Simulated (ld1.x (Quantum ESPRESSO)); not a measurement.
# Lutetium: generating and testing a TM potential

Do these settings give a usable potential? It is generated, then checked for transferability, scattering, ghosts and hardness.

Method: ld1.x (Quantum ESPRESSO) 7.5, PBE, scalar-relativistic.

## (1) Settings

Typed settings, in words:

| Item | Value |
| --- | --- |
| element | lutetium (Lu, Z = 71) |
| type | norm-conserving Troullier–Martins (Kleinman–Bylander form) |
| frozen core | [Xe] |
| valence charge | 17 |
| reference configuration | 4f14 5d1 6s2 6p0 |
| partial waves | 6s (bound): rc 2.65 bohr; 5d (bound): rc 3.20 bohr; 4f (bound): rc 1.25 bohr; 6p (bound, empty): rc 3.90 bohr |
| local potential | the p channel |
| core correction | a·sin(br)/r model core inside 0.95 bohr |

## (2) Generation

Input file Lu.in:

```
 &input
   title='Lu', zed=71., rel=1, dft='PBE', iswitch=3,
   config='[Xe] 4f14 5d1 6s2 6p0',
   nld=4, rlderiv=4.25, eminld=-3.0, emaxld=5.0, deld=0.02
 /
 &inputp
   pseudotype=2, tm=.true., lloc=1,
   nlcc=.true., rcore=0.95,
   file_pseudopw='Lu.UPF', file_wfcaegen='ae.wfc', file_wfcncgen='nc.wfc', file_beta='beta', file_chi='chi'
 /
4
6S  1  0   2.00   0.00  2.65  2.65  0.0
5D  3  2   1.00   0.00  3.20  3.20  0.0
4F  4  3  14.00   0.00  1.25  1.25  0.0
6P  2  1   0.00   0.00  3.90  3.90  0.0
 &test
   configts(1)='4f14 5d1 6s2 6p0'
 /
```

On the command line:

```
$ ld1.x < Lu.in > Lu.out
```

Output in Lu.out (without the banner and most projector matrices):

```text
     Program LD1 v.7.5
     --------------------------- All-electron run ----------------------------

     Lu
     scalar relativistic calculation

     atomic number is 71.00
     dft =PBE   lsd =0 sic =0 latt =0  beta=0.20 tr2=1.0E-14
     Exchange-correlation= PBE
                           (   1   4   3   4   0   0   0)
     mesh =1271 r(mesh) = 100.71756 a.u. xmin = -7.00 dx = 0.01250
     1 Ry =  13.60569312 eV, c = 137.03599908

     n l     nl                  e(Ry)          e(Ha)          e(eV)
     1 0     1S 1( 2.00)     -4648.5360     -2324.2680    -63246.5547
     2 0     2S 1( 2.00)      -791.2845      -395.6422    -10765.9736
     2 1     2P 1( 6.00)      -696.0548      -348.0274     -9470.3078
     3 0     3S 1( 2.00)      -179.3236       -89.6618     -2439.8215
     3 1     3P 1( 6.00)      -150.7516       -75.3758     -2051.0794
     4 0     4S 1( 2.00)       -35.6988       -17.8494      -485.7065
     4 1     4P 1( 6.00)       -26.3256       -13.1628      -358.1779
     3 2     3D 1(10.00)      -116.4756       -58.2378     -1584.7315
     5 0     5S 1( 2.00)        -4.4877        -2.2439       -61.0585
     5 1     5P 1( 6.00)        -2.3270        -1.1635       -31.6611
     4 2     4D 1(10.00)       -14.1055        -7.0527      -191.9148
     4 3     4F 1(14.00)        -0.7073        -0.3537        -9.6238
     5 2     5D 1( 1.00)        -0.1286        -0.0643        -1.7493
     6 0     6S 1( 2.00)        -0.3424        -0.1712        -4.6591
     6 1     6P 1( 0.00)        -0.0988        -0.0494        -1.3448

     final scf error:  8.3E-15 reached in  37 iterations

     Etot =  -29126.697660 Ry,  -14563.348830 Ha, -396288.910042 eV

     Ekin =   31830.985536 Ry,   15915.492768 Ha,  433082.621009 eV
     Encl =  -71781.075823 Ry,  -35890.537911 Ha, -976631.289685 eV
     Eh   =   11423.681959 Ry,    5711.840979 Ha,  155427.111063 eV
     Exc  =    -600.289331 Ry,    -300.144666 Ha,   -8167.352428 eV

     normalization and overlap integrals

     s(1S/1S) =  1.000000  <r> =   0.0193  <r2> =    0.0005  r(max) =   0.0121
     s(2S/2S) =  1.000000  <r> =   0.0818  <r2> =    0.0079  r(max) =   0.0689
     s(2P/2P) =  1.000000  <r> =   0.0729  <r2> =    0.0065  r(max) =   0.0564
     s(3S/3S) =  1.000000  <r> =   0.2126  <r2> =    0.0517  r(max) =   0.1969
     s(3P/3P) =  1.000000  <r> =   0.2123  <r2> =    0.0523  r(max) =   0.1920
     s(4S/4S) =  1.000000  <r> =   0.4779  <r2> =    0.2579  r(max) =   0.4437
     s(4P/4P) =  1.000000  <r> =   0.5078  <r2> =    0.2935  r(max) =   0.4664
     s(3D/3D) =  1.000000  <r> =   0.1925  <r2> =    0.0434  r(max) =   0.1572
     s(5S/5S) =  1.000000  <r> =   1.1711  <r2> =    1.5453  r(max) =   1.0380
     s(5P/5P) =  1.000000  <r> =   1.3946  <r2> =    2.2180  r(max) =   1.1910
     s(4D/4D) =  1.000000  <r> =   0.5475  <r2> =    0.3481  r(max) =   0.4782
     s(4F/4F) =  1.000000  <r> =   0.7246  <r2> =    0.7011  r(max) =   0.4664
     s(5D/5D) =  1.000000  <r> =   2.9304  <r2> =   11.0633  r(max) =   1.8447
     s(6S/6S) =  1.000000  <r> =   3.6444  <r2> =   15.1664  r(max) =   3.0797
     s(6P/6P) =  1.000000  <r> =   5.3952  <r2> =   33.9240  r(max) =   4.2623

     ------------------------ End of All-electron run ------------------------

     --------------------- Generating NC pseudopotential ---------------------

      Generating local pot.: lloc=1, matching radius rcloc =   3.9000

      Computing core charge for nlcc:

       r > 0.95 : true rho core
       r < 0.95 : rho core = a sin(br)/r    a=  14.56  b=   2.41

      Integrated core pseudo-charge :  12.73

      Wfc   6S  rcut= 2.618  Using Troullier-Martins method

      Wfc   5D  rcut= 3.197  Using Troullier-Martins method

      Wfc   4F  rcut= 1.237  Using Troullier-Martins method

     ------------------- End of pseudopotential generation -------------------

     [... the all-electron block is printed once more ...]


     Computing logarithmic derivative in   4.23587
     Computing logarithmic derivative in   4.23587
     Computing the partial wave expansion
     R is outside the sphere for l=    0 j= 0.00
       no projector for channel:   1
     R is outside the sphere for l=    2 j= 0.00
     R is outside the sphere for l=    3 j= 0.00

     ---------------------- Testing the pseudopotential ----------------------

     Lu
     scalar relativistic calculation

     atomic number is 71.00   valence charge is 17.00
     dft =PBE   lsd =0 sic =0 latt =0  beta=0.20 tr2=1.0E-14
     mesh =1271 r(mesh) = 100.71756 xmin = -7.00 dx = 0.01250

     n l     nl             e AE (Ry)        e PS (Ry)    De AE-PS (Ry)
     4 3     4F   1(14.00)       -0.70733       -0.70734        0.00001
     3 2     5D   1( 1.00)       -0.12857       -0.12857        0.00000
     1 0     6S   1( 2.00)       -0.34244       -0.34244        0.00000
     2 1     6P   1( 0.00)       -0.09884       -0.09884        0.00000

     eps = 2.6E-15  iter = 13

     Etot =  -29126.697660 Ry,  -14563.348830 Ha, -396288.910042 eV
     Etotps =  -289.075436 Ry,    -144.537718 Ha,   -3933.071670 eV

     Ekin =     538.774831 Ry,     269.387415 Ha,    7330.405011 eV
     Encl =    -479.888129 Ry,    -239.944065 Ha,   -6529.210619 eV
     Ehrt =     265.963172 Ry,     132.981586 Ha,    3618.613294 eV
     Ecxc =     -61.433445 Ry,     -30.716722 Ha,    -835.844599 eV
     (Ecc =     -18.696382 Ry,      -9.348191 Ha,    -254.377239 eV)
     Epseu=    -552.491864 Ry,    -276.245932 Ha,   -7517.034756 eV

     ---------------------- End of pseudopotential test ----------------------
```

Run time: 2.2 s. Hardware: 1 thread of Neoverse-V2, shared host. (Generation and the later configuration tests together.)

All-electron and pseudo partial waves u(r) = r·R(r), from the program's wave files:

| r (bohr) | 4f AE | 4f PS | 6p AE | 6p PS |
| --- | --- | --- | --- | --- |
| 0.195 | 0.5560 | 0.1129 | -0.0508 | 0.0015 |
| 0.390 | 1.1523 | 0.8768 | 0.1050 | 0.0060 |
| 0.585 | 1.1364 | 1.3603 | 0.0107 | 0.0136 |
| 0.780 | 0.9324 | 1.0695 | -0.1191 | 0.0245 |
| 0.975 | 0.7276 | 0.7443 | -0.1806 | 0.0389 |
| 1.170 | 0.5611 | 0.5611 | -0.1768 | 0.0569 |
| 1.365 | 0.4326 | 0.4326 | -0.1315 | 0.0789 |
| 1.560 | 0.3349 | 0.3349 | -0.0650 | 0.1049 |
| 1.755 | 0.2608 | 0.2608 | 0.0090 | 0.1350 |
| 1.950 | 0.2046 | 0.2046 | 0.0826 | 0.1689 |
| 2.145 | 0.1615 | 0.1615 | 0.1515 | 0.2059 |
| 2.340 | 0.1285 | 0.1285 | 0.2138 | 0.2449 |
| 2.535 | 0.1029 | 0.1029 | 0.2687 | 0.2846 |
| 2.730 | 0.0829 | 0.0829 | 0.3161 | 0.3231 |
| 2.925 | 0.0672 | 0.0672 | 0.3562 | 0.3587 |
| 3.120 | 0.0547 | 0.0547 | 0.3895 | 0.3901 |
| 3.315 | 0.0447 | 0.0447 | 0.4161 | 0.4162 |
| 3.510 | 0.0367 | 0.0367 | 0.4367 | 0.4367 |
| 3.705 | 0.0302 | 0.0302 | 0.4517 | 0.4517 |
| 3.900 | 0.0249 | 0.0249 | 0.4617 | 0.4617 |
| 4.095 | 0.0206 | 0.0206 | 0.4672 | 0.4672 |
| 4.290 | 0.0171 | 0.0171 | 0.4689 | 0.4689 |
| 4.485 | 0.0141 | 0.0141 | 0.4673 | 0.4673 |
| 4.680 | 0.0117 | 0.0117 | 0.4628 | 0.4628 |
| 4.875 | 0.0098 | 0.0098 | 0.4561 | 0.4561 |
| 5.070 | 0.0081 | 0.0081 | 0.4476 | 0.4476 |

(Continued in part 2 of 2.)
